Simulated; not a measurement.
# MgO2: the cost of one run

Method: DFT PBE, scalar-relativistic, plane waves, PAW.

### Step 1. The structure to begin with

Symmetry: I4/mcm, No. 140, tetragonal system. Conventional cell: a = 4.472 Å, b = 4.472 Å, c = 5.180 Å, α = 90.00°, β = 90.00°, γ = 90.00°. Mg (site symmetry 422) is surrounded by 8 O at 2.21 Å. O (site symmetry m2m) has 1 O at 1.46 Å as nearest neighbours.

As a file:

```cif
data_structure
_symmetry_space_group_name_H-M 'P 1'
_symmetry_Int_Tables_number 1
_cell_length_a 4.0872
_cell_length_b 4.0872
_cell_length_c 4.0872
_cell_angle_alpha 113.673
_cell_angle_beta 113.673
_cell_angle_gamma 101.359
_cell_volume 51.79
loop_
_atom_site_label
_atom_site_type_symbol
_atom_site_fract_x
_atom_site_fract_y
_atom_site_fract_z
_atom_site_occupancy
Mg1 Mg 0.25000 0.25000 0.00000 1
Mg2 Mg 0.75000 0.75000 0.00000 1
O1 O 0.11510 0.61510 0.73020 1
O2 O 0.61510 0.88490 0.50000 1
O3 O 0.88490 0.38490 0.26980 1
O4 O 0.38490 0.11510 0.50000 1
```

(A quick probe on a coarse mesh, which set the mesh and smearing, is not shown.)

### Step 3. Rough relaxation on the coarse mesh

input.yaml reads:

```yaml
crystal:
  lattice:
    - [-2.23583643, 2.23583643, 2.589911]
    - [2.23583643, -2.23583643, 2.589911]
    - [2.23583643, 2.23583643, -2.589911]
  atoms:
    - { symbol: Mg, position: [0.25, 0.25, 0.0] }
    - { symbol: Mg, position: [0.75, 0.75, 0.0] }
    - { symbol: O, position: [0.1151, 0.6151, 0.7302] }
    - { symbol: O, position: [0.6151, 0.8849, 0.5] }
    - { symbol: O, position: [0.8849, 0.3849, 0.2698] }
    - { symbol: O, position: [0.3849, 0.1151, 0.5] }
basis:
  ecutwfc: 420
kpoints:
  mp_grid: { grid: [6, 6, 6] }
hamiltonian:
  xc: pbe
scf:
  occupations: { method: gaussian, width: 0.1 }
output:
  forces: true
  stress: true
  eigenvalues: true
relax:
  adjacent_minimum: "off"
  f_tol: 0.05
  max_steps: 80
  cell: { stress_tol: 0.5 }
```

The run is started by

```bash
> dft run input.yaml --threads 1 --pin off --max-ram 2560MiB --backend cpu --events-out ev --progress --plain --runs-dir out
```

What time and memory should one allow on 1 thread of AMD EPYC 7R43 (Zen 3), shared host?

About 23 s, with a peak of 0.4 GiB.
